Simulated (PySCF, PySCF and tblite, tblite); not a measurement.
# C₄H₅Br₂+: a path driven as rotation about a bond, and NMR exchange

How fast is rotation about a bond in C₄H₅Br₂+ (`Br/C=C/[CH+]CBr`), and when do the exchanging lines merge?

Computed with tblite 0.8.0 (tight binding) and PySCF 2.14.0 (DFT, with response routines of our own); each step states its level. Atoms count from 0 throughout.

## (1) The starting structure

11 atoms, charge 1, multiplicity 1; geometry from: force field or distance geometry start.

Bonds of the start (Å): Br0–C1 1.87, C1–C2 1.32, C1–H6 1.09, C2–C3 1.45, C2–H7 1.08, C3–C4 1.48, C3–H8 1.09, C4–Br5 1.94, C4–H10 1.09, C4–H9 1.09.

## (2) GFN2-xTB relaxation, start minimum

The job: settings as JSON, then the geometry in Å.

```
{"job": {"xc": "GFN2-xTB", "basis": "xTB", "kind": "relax"}, "charge": 1, "multiplicity": 1}
Br     3.652100    -0.305400    -0.014300
C      1.939700     0.267500     0.464000
C      0.835000    -0.109900    -0.155500
C     -0.483400     0.353800     0.233500
C     -1.703400    -0.092600    -0.479500
Br    -2.572900    -1.476400     0.562000
H      1.949700     0.930600     1.326400
H      0.891000    -0.776600    -1.006200
H     -0.585600     1.000000     1.100400
H     -1.496400    -0.515800    -1.467700
H     -2.420400     0.727400    -0.589200
```

Command:

```bash
$ OMP_NUM_THREADS=1 python ens_run.py task.json out
```

One launch serves the whole session.

The program printed:

```text
step      E/eV     max force
  0    -509.74747    4.177
  1    -509.91092    1.490
  2    -509.95331    0.538
  3    -509.97157    0.357
  4    -509.98479    0.405
  5    -509.99512    0.399
  6    -510.00445    0.412
  7    -510.01703    0.376
  8    -510.02876    0.387
  9    -510.03761    0.273
 10    -510.04478    0.272
 11    -510.05231    0.265
 12    -510.05839    0.234
 13    -510.06166    0.157
 14    -510.06335    0.099
 15    -510.06478    0.106
 16    -510.06619    0.117
 17    -510.06746    0.113
 18    -510.06871    0.106
 19    -510.07013    0.109
 20    -510.07175    0.116
 21    -510.07340    0.123
 22    -510.07491    0.109
 23    -510.07629    0.132
 24    -510.07767    0.139
 25    -510.07888    0.103
 26    -510.07975    0.085
 27    -510.08034    0.067
 28    -510.08080    0.057
 29    -510.08114    0.058
 30    -510.08135    0.042
 31    -510.08150    0.036
 32    -510.08168    0.042
 33    -510.08191    0.057
 34    -510.08216    0.056
 35    -510.08238    0.053
 36    -510.08259    0.060
 37    -510.08285    0.056
 38    -510.08316    0.054
 39    -510.08345    0.041
 40    -510.08362    0.030
 41    -510.08371    0.023
 42    -510.08376    0.021
 43    -510.08381    0.019
 44    -510.08385    0.019
 45    -510.08387    0.016
 46    -510.08390    0.016
 47    -510.08393    0.015
 48    -510.08395    0.009
 49    -510.08396    0.008
 50    -510.08397    0.007
 51    -510.08398    0.008
 52    -510.08399    0.008
 53    -510.08399    0.005
 54    -510.08399    0.004
 55    -510.08400    0.004
 56    -510.08400    0.004
 57    -510.08400    0.004
 58    -510.08400    0.004
 59    -510.08401    0.006
 60    -510.08401    0.006
 61    -510.08402    0.007
 62    -510.08402    0.005
 63    -510.08402    0.003
 64    -510.08402    0.002
```

Relaxing gained 0.337 eV and moved the atoms by 0.17 Å on average (rms).

## (3) Relaxed scan, rotation

The job: settings as JSON, then the geometry in Å.

```
{"job": {"xc": "GFN2-xTB", "basis": "xTB", "coordinate": [["t", [1, 2, 3, 4], 0.25], ["t", [1, 2, 3, 8], 0.25], ["t", [7, 2, 3, 4], 0.25], ["t", [7, 2, 3, 8], 0.25]], "kind": "drive"}, "charge": 1, "multiplicity": 1}
Br     3.589552    -0.330661     0.076379
C      1.903034     0.212341     0.523508
C      0.782565    -0.120872    -0.203084
C     -0.472768     0.352057     0.141108
C     -1.701506    -0.014324    -0.566678
Br    -2.174731    -1.425620     0.765559
H      1.834490     0.839727     1.406778
H      0.890303    -0.759009    -1.071891
H     -0.576353     1.006337     1.000239
H     -1.572998    -0.485832    -1.538457
H     -2.496164     0.728527    -0.559423
```

The program printed:

```text
point  coordinate     E/eV
  0    -73.900     -510.04169
  1    -59.600     -509.92311
  2    -44.900     -509.74927
  3    -29.700     -509.55748
  4    -13.800     -509.43264
  5      1.900     -509.40123
  6     17.400     -509.43829
  7     33.200     -509.54520
  8     48.400     -509.72664
  9     62.900     -509.87406
 10     77.200     -509.95466
 11     91.800     -509.97252
```

The highest point is number 5, 14.8 kcal/mol above the first.

## (4) Nudged elastic band, leg 1

The job, as its differences from that of step 3:

```diff
@@ -1,2 +1,2 @@
-{"job": {"xc": "GFN2-xTB", "basis": "xTB", "coordinate": [["t", [1, 2, 3, 4], 0.25], ["t", [1, 2, 3, 8], 0.25], ["t", [7, 2, 3, 4], 0.25], ["t", [7, 2, 3, 8], 0.25]], "kind": "drive"}, "charge": 1, "multiplicity": 1}
+{"job": {"xc": "GFN2-xTB", "basis": "xTB", "kind": "neb"}, "charge": 1, "multiplicity": 1}
 Br     3.589552    -0.330661     0.076379
```

The program printed:

```text
image   E - E0 / eV
  0       0.0000
  1       0.1501
  2       0.5102
  3       0.6817
  4       0.4639
  5       0.1695
  6       0.1103
```

The highest point is number 3, 15.7 kcal/mol above the first.

## (5) Saddle search, leg 1

The job: settings as JSON, then the geometry in Å.

```
{"job": {"xc": "GFN2-xTB", "basis": "xTB", "kind": "saddle"}, "charge": 1, "multiplicity": 1}
Br     3.503162    -0.535319     0.093958
C      1.709791    -0.274521     0.545359
C      0.829542     0.328743    -0.250094
C     -0.580677     0.595842     0.010625
C     -1.663737    -0.255240    -0.513763
Br    -1.501851    -0.613606     1.411856
H      1.436023    -0.655522     1.521329
H      1.135304     0.721436    -1.216866
H     -0.840011     1.627478     0.254029
H     -1.401686    -1.129947    -1.104156
H     -2.625859     0.190657    -0.752275
```

The program printed:

```text
step      E/eV     max force
  0    -509.40235   0.0295
  1    -509.40142   0.0283
  2    -509.40145   0.0014
lowest wavenumbers (cm-1): -196.4 75.7 125.4 211.4 317.4 381.7
```

Point group C1; 1 imaginary mode, 196i cm⁻¹, carried by H7, C1, H6, C2. Steps downhill from it reached both ends.

## (6) Shieldings, start: PBE0/pcSseg-1

The job: settings as JSON, then the geometry in Å.

```
{"job": {"kind": "nmr", "xc": "PBE0", "basis": "pcSseg-1", "pop": false}, "charge": 1, "multiplicity": 1}
Br     3.589552    -0.330661     0.076379
C      1.903034     0.212341     0.523508
C      0.782565    -0.120872    -0.203084
C     -0.472768     0.352057     0.141108
C     -1.701506    -0.014324    -0.566678
Br    -2.174731    -1.425620     0.765559
H      1.834490     0.839727     1.406778
H      0.890303    -0.759009    -1.071891
H     -0.576353     1.006337     1.000239
H     -1.572998    -0.485832    -1.538457
H     -2.496164     0.728527    -0.559423
```

The program printed:

```text
coarse grid: 47744 points
cycle   1  E = -5302.0041475217  dE = -1.417e+00  |g| = 1.025e+00  |ddm| = 3.250e+00
cycle   2  E = -5301.9790566135  dE =  2.509e-02  |g| = 6.807e-01  |ddm| = 9.866e-01
cycle   3  E = -5302.0269448628  dE = -4.789e-02  |g| = 3.263e-01  |ddm| = 7.644e-01
cycle   4  E = -5302.0563112211  dE = -2.937e-02  |g| = 9.625e-02  |ddm| = 3.796e-01
cycle   5  E = -5302.0578676280  dE = -1.556e-03  |g| = 2.154e-02  |ddm| = 9.302e-02
cycle   6  E = -5302.0579786778  dE = -1.110e-04  |g| = 6.475e-03  |ddm| = 2.184e-02
cycle   7  E = -5302.0579869995  dE = -8.322e-06  |g| = 3.157e-03  |ddm| = 8.759e-03
final grid: 97840 points
cycle   8  E = -5302.0579931777  dE =  6.567e-06  |g| = 5.758e-03  |ddm| = 9.682e-03
cycle   9  E = -5302.0579692427  dE =  2.394e-05  |g| = 1.077e-02  |ddm| = 1.732e-02
cycle  10  E = -5302.0580026285  dE = -3.339e-05  |g| = 7.570e-04  |ddm| = 1.119e-02
cycle  11  E = -5302.0580027700  dE = -1.416e-07  |g| = 9.441e-05  |ddm| = 6.480e-04
cycle  12  E = -5302.0580027721  dE = -2.023e-09  |g| = 2.024e-05  |ddm| = 9.865e-05
cycle  13  E = -5302.0580027722  dE = -1.619e-10  |g| = 6.622e-06  |ddm| = 3.003e-05
converged SCF energy = -5302.0580027722

GIAO shielding tensors (ppm)
atom      isotropic    diamagn.    paramagn.     s11        s22        s33       span
  0 Br    1166.725    3118.750   -1952.025    507.568   1110.746   1881.862   1374.293
  1 C      -49.229     251.049    -300.278   -168.629   -112.840    133.781    302.410
  2 C       38.792     253.889    -215.097    -49.542     26.976    138.942    188.484
  3 C        6.290     254.472    -248.181    -92.045    -41.515    152.431    244.476
  4 C      136.252     247.656    -111.404    112.580    129.379    166.797     54.217
  5 Br    1703.294    3121.374   -1418.080    711.118   1757.495   2641.268   1930.150
  6 H       21.245      27.430      -6.185     15.952     19.252     28.532     12.580
  7 H       23.892      29.849      -5.957     19.565     21.097     31.015     11.450
  8 H       23.567      30.356      -6.789     19.013     23.698     27.992      8.979
  9 H       26.874      27.657      -0.783     22.540     23.922     34.161     11.621
 10 H       26.523      26.564      -0.041     21.350     23.754     34.465     13.115
```

Wall time 22 s (1 thread of Arm Neoverse V1, shared host); peak memory 0.78 GiB.

This run: HOMO -12.73 eV, LUMO -8.92 eV.

## (7) Shieldings, saddle of leg 1: PBE0/pcSseg-1

The job: settings as JSON, then the geometry in Å.

```
{"job": {"kind": "nmr", "xc": "PBE0", "basis": "pcSseg-1", "pop": false}, "charge": 1, "multiplicity": 1}
Br     3.502876    -0.535721     0.088532
C      1.714740    -0.260469     0.551521
C      0.826436     0.320173    -0.251301
C     -0.580743     0.594164     0.020205
C     -1.662846    -0.246607    -0.519776
Br    -1.510773    -0.631706     1.401948
H      1.447694    -0.623345     1.536441
H      1.118377     0.676359    -1.236308
H     -0.836363     1.621049     0.286562
H     -1.395237    -1.114397    -1.118034
H     -2.624161     0.200499    -0.759790
```

The program printed:

```text
coarse grid: 47744 points
cycle   1  E = -5301.9653443581  dE = -1.278e+00  |g| = 1.053e+00  |ddm| = 3.339e+00
cycle   2  E = -5301.9774836243  dE = -1.214e-02  |g| = 6.621e-01  |ddm| = 1.150e+00
cycle   3  E = -5302.0204416817  dE = -4.296e-02  |g| = 1.561e-01  |ddm| = 6.227e-01
cycle   4  E = -5302.0244104429  dE = -3.969e-03  |g| = 7.412e-02  |ddm| = 1.760e-01
cycle   5  E = -5302.0256309292  dE = -1.220e-03  |g| = 1.648e-02  |ddm| = 7.930e-02
cycle   6  E = -5302.0256933156  dE = -6.239e-05  |g| = 4.480e-03  |ddm| = 1.865e-02
cycle   7  E = -5302.0256978165  dE = -4.501e-06  |g| = 1.475e-03  |ddm| = 4.337e-03
final grid: 97840 points
cycle   8  E = -5302.0256626715  dE =  8.490e-07  |g| = 2.367e-03  |ddm| = 3.240e-03
cycle   9  E = -5302.0256597243  dE =  2.947e-06  |g| = 4.152e-03  |ddm| = 5.028e-03
cycle  10  E = -5302.0256640089  dE = -4.285e-06  |g| = 3.606e-04  |ddm| = 3.256e-03
cycle  11  E = -5302.0256640370  dE = -2.814e-08  |g| = 6.084e-05  |ddm| = 3.817e-04
cycle  12  E = -5302.0256640378  dE = -8.095e-10  |g| = 6.095e-06  |ddm| = 5.796e-05
converged SCF energy = -5302.0256640378

GIAO shielding tensors (ppm)
atom      isotropic    diamagn.    paramagn.     s11        s22        s33       span
  0 Br    1848.647    3118.969   -1270.322   1190.000   1746.391   2609.551   1419.550
  1 C       28.558     249.644    -221.086    -70.465     24.957    131.182    201.647
  2 C       60.842     255.098    -194.256    -34.907     84.223    133.211    168.118
  3 C       71.905     251.237    -179.332    -16.697     76.664    155.747    172.444
  4 C      112.864     252.659    -139.796     76.274     99.490    162.828     86.554
  5 Br    2538.965    3122.560    -583.595   1889.275   2213.532   3514.087   1624.812
  6 H       24.311      28.481      -4.170     18.910     21.152     32.873     13.963
  7 H       24.617      28.391      -3.774     20.496     25.159     28.195      7.698
  8 H       24.352      27.627      -3.275     18.539     23.821     30.696     12.157
  9 H       26.461      27.817      -1.355     22.389     22.955     34.040     11.651
 10 H       26.077      27.029      -0.952     20.504     22.777     34.950     14.445
```

Wall time 28 s (1 thread of Arm Neoverse V1, shared host); peak memory 0.87 GiB.

Key values: HOMO -11.60 eV, LUMO -7.57 eV.

Orbitals, density, ELF and potential are computed afterwards from the orbital file.

Frontier orbitals at PBE0/pcSseg-1, with the share of their density that lies nearest to each atom:

```tsv
orbital	energy (eV)	lies on
HOMO	-11.60	Br0 61 %; C2 22 %; C1 8 %
LUMO	-7.57	C3 45 %; Br5 34 %; H8 7 %
```

ELF in a plane through or near 6 of the atoms.

Ten even steps from '0' (0.00) to '9' (1.00):
```
0000000000000000000000000000
0000000000000000000000000000
0000000000000000000000000000
0000000000000000000000000000
0000012100399700000000000000
0000356500699900000000000000
0002588720799900000121000000
0003788830499712433898100000
0015743641443556867999700000
0026723375762677947999800000
0037854681475555745888200000
0036887355551034565210000000
0014674159991064237410000000
0001331069991282556741000000
0000000059960382546851000000
0000000017600387358741000000
0000000000000135554310000000
0000000000000011111000000000
0000000000000000000000000000
0000000000000000000000000000
```
The map spans 12.2 Å across and 8.7 Å up, centred on the molecule. Atoms in the plane (x, y in Å): C1 (-1.8, -0.3), C2 (-0.8, 0.5), Br5 (1.2, -1.8), H6 (-1.7, -1.4), H7 (-0.9, 1.6), H10 (2.7, 0.3).

On the surface of density 0.002 e/bohr³ the electrostatic potential runs from 2.58 V near Br0 to 6.16 V near C3.

## (8) Shieldings, end: PBE0/pcSseg-1

The job: settings as JSON, then the geometry in Å.

```
{"job": {"kind": "nmr", "xc": "PBE0", "basis": "pcSseg-1", "pop": false}, "charge": 1, "multiplicity": 1}
Br     3.402874    -0.583296     0.194179
C      1.576770    -0.531313     0.095714
C      0.873962     0.621404    -0.174218
C     -0.505816     0.705566    -0.296526
C     -1.486218    -0.376957    -0.162951
Br    -1.910958     0.084998     1.734132
H      1.087540    -1.480345     0.284164
H      1.436701     1.538312    -0.301485
H     -0.920940     1.689452    -0.489905
H     -1.119458    -1.398246    -0.202740
H     -2.397328    -0.245301    -0.743668
```

The program printed:

```text
coarse grid: 47744 points
cycle   1  E = -5301.9964846338  dE = -1.417e+00  |g| = 1.028e+00  |ddm| = 3.289e+00
cycle   2  E = -5301.9656834355  dE =  3.080e-02  |g| = 7.018e-01  |ddm| = 1.027e+00
cycle   3  E = -5302.0172822811  dE = -5.160e-02  |g| = 3.490e-01  |ddm| = 8.090e-01
cycle   4  E = -5302.0503649187  dE = -3.308e-02  |g| = 9.714e-02  |ddm| = 3.938e-01
cycle   5  E = -5302.0519136780  dE = -1.549e-03  |g| = 2.277e-02  |ddm| = 9.256e-02
cycle   6  E = -5302.0520370370  dE = -1.234e-04  |g| = 6.843e-03  |ddm| = 2.297e-02
cycle   7  E = -5302.0520464845  dE = -9.447e-06  |g| = 3.355e-03  |ddm| = 9.466e-03
cycle   8  E = -5302.0520498496  dE = -3.365e-06  |g| = 4.622e-04  |ddm| = 3.892e-03
final grid: 97840 points
cycle   9  E = -5302.0520220468  dE =  1.205e-08  |g| = 5.891e-04  |ddm| = 1.541e-03
cycle  10  E = -5302.0520218607  dE =  1.861e-07  |g| = 9.895e-04  |ddm| = 1.570e-03
cycle  11  E = -5302.0520221395  dE = -2.787e-07  |g| = 1.334e-04  |ddm| = 1.079e-03
cycle  12  E = -5302.0520221438  dE = -4.355e-09  |g| = 2.134e-05  |ddm| = 1.356e-04
cycle  13  E = -5302.0520221439  dE = -1.055e-10  |g| = 7.627e-06  |ddm| = 2.842e-05
converged SCF energy = -5302.0520221439

GIAO shielding tensors (ppm)
atom      isotropic    diamagn.    paramagn.     s11        s22        s33       span
  0 Br    1145.602    3118.301   -1972.699    482.117   1058.596   1896.092   1413.975
  1 C      -43.073     251.843    -294.917   -159.462   -112.255    142.497    301.959
  2 C       43.641     252.539    -208.897    -57.869     41.159    147.635    205.504
  3 C       11.862     254.712    -242.849   -104.842    -18.526    158.955    263.797
  4 C      141.282     248.665    -107.382    113.558    131.199    179.090     65.532
  5 Br    1575.184    3121.556   -1546.372    331.207   1809.375   2584.970   2253.763
  6 H       21.039      28.523      -7.484     14.306     18.167     30.644     16.338
  7 H       23.686      28.845      -5.160     20.475     21.647     28.935      8.460
  8 H       23.306      28.877      -5.572     18.758     22.905     28.254      9.496
  9 H       26.577      28.708      -2.131     22.732     23.617     33.382     10.649
 10 H       26.608      26.562       0.046     21.459     23.738     34.628     13.168
```

Wall time 21 s (1 thread of Arm Neoverse V1, shared host); peak memory 0.87 GiB.

Key values: HOMO -12.77 eV, LUMO -9.07 eV.

## (9) Kinetics and line shapes

The job: settings as JSON, then the geometry in Å.

```
{"job": {"smiles": "Br/C=C/[CH+]CBr", "charge": 1, "mult": 1, "motion": "rotation", "what": "allyl or dienyl ion", "atoms": [2, 3], "drives": [{"terms": [["t", [1, 2, 3, 4], 0.25], ["t", [1, 2, 3, 8], 0.25], ["t", [7, 2, 3, 4], 0.25], ["t", [7, 2, 3, 8], 0.25]], "by": 180, "n": 12}], "study": "path", "level": {"kind": "nmr", "xc": "PBE0", "basis": "pcSseg-1"}, "fields": [60, 80, 300], "first": 3, "seed": 818, "kind": "path"}, "charge": 1, "multiplicity": 1}
Br     3.589552    -0.330661     0.076379
C      1.903034     0.212341     0.523508
C      0.782565    -0.120872    -0.203084
C     -0.472768     0.352057     0.141108
C     -1.701506    -0.014324    -0.566678
Br    -2.174731    -1.425620     0.765559
H      1.834490     0.839727     1.406778
H      0.890303    -0.759009    -1.071891
H     -0.576353     1.006337     1.000239
H     -1.572998    -0.485832    -1.538457
H     -2.496164     0.728527    -0.559423
```

The program printed:

```text
stationary points (kcal/mol above the start)
  n  kind          group   xTB      DFT    lowest mode
  0  minimum      C1       0.00     0.00      47.1
  1  saddle       C1      15.74    20.00    -196.4
  2  minimum      C1       2.54     3.48      43.2

GFN2-xTB energies: T/K, barrier G, reaction G (kcal/mol), k forward, k back (1/s)
 150.00    14.99     2.54   4.51e-10   2.29e-06
 200.00    15.12     2.54   0.000126     0.0744
 250.00    15.26     2.53      0.236       38.6
 298.15    15.42     2.53       31.1   2.22e+03
 350.00    15.59     2.53   1.34e+03   5.09e+04
 400.00    15.77     2.53   2.02e+04   4.88e+05
 500.00    16.14     2.54   9.19e+05   1.18e+07

PBE0/pcSseg-1 + D3(BJ) energies: T/K, barrier G, reaction G (kcal/mol), k forward, k back (1/s)
 150.00    19.25     3.48   2.82e-16   3.29e-11
 200.00    19.38     3.47    2.8e-09   1.74e-05
 250.00    19.52     3.47   4.48e-05      0.048
 298.15    19.68     3.46     0.0235       8.14
 350.00    19.85     3.46       2.94        428
 400.00    20.03     3.47       95.3   7.46e+03
 500.00    20.40     3.47   1.27e+04   4.18e+05
```

Barriers by level (kcal/mol; entropies in cal/(mol K)). Zero-point and thermal terms come from xTB in every row. ΔG‡ leaves symmetry out; the rate counts one path; effective ΔG‡, where given, is the barrier that would give that rate by Eyring's equation alone:

```tsv
level	ΔE‡	with zero-point	ΔH‡	ΔS‡	ΔG‡ (298 K)	ΔE of reaction	k at 298 K (1/s)	effective ΔG‡
GFN2-xTB	15.74	14.80	14.32	-3.7	15.42	2.54	31	15.42
PBE0/pcSseg-1 + D3(BJ)	20.00	19.05	18.58	-3.7	19.68	3.48	0.024	19.68
```

Sites that the driver pairs across this motion, and where their lines would merge (no couplings; faster rotations or exchange between molecules can average them sooner):

```tsv
nucleus	sites: shielding (ppm)	proton frequency (MHz)	spread (Hz)	coalescence (K)	lines at 298 K
13C	C1: -49.2; C1 (end): -43.1	300	464	not given	–
13C	C3: 6.3; C3 (end): 11.9	300	420	not given	–
13C	C4: 136.3; C4 (end): 141.3	300	380	not given	–
13C	C2: 38.8; C2 (end): 43.6	300	366	not given	–
1H	H9: 26.88; H9 (end): 26.58	300	89	not given	–
1H	H8: 23.57; H8 (end): 23.31	300	78	not given	–
1H	H6: 21.25; H6 (end): 21.04	300	62	not given	–
1H	H7: 23.89; H7 (end): 23.69	300	62	not given	–
```

A dash: the driver gave no coalescence for this row (it judged the minor form too scarce).

Rows that set an atom against itself at the end compare its shielding in the two forms.

## (10) Outcome

| quantity | value |
| --- | --- |
| barrier (PBE0/pcSseg-1 + D3(BJ)) | ΔE‡ 20.0, ΔG‡(298 K) 19.7 kcal/mol |
| barrier (GFN2-xTB) | ΔE‡ 15.7 kcal/mol |
| rate at 298 K | 0.024 s⁻¹ |
| end of the path | 3.5 kcal/mol from the start |

What this shows: DFT puts the top 20.0 kcal/mol above the start (xTB: 15.7); the rate from the DFT barrier is 0.024 s⁻¹ at 298 K. An error of 1.4 kcal/mol changes that rate tenfold.
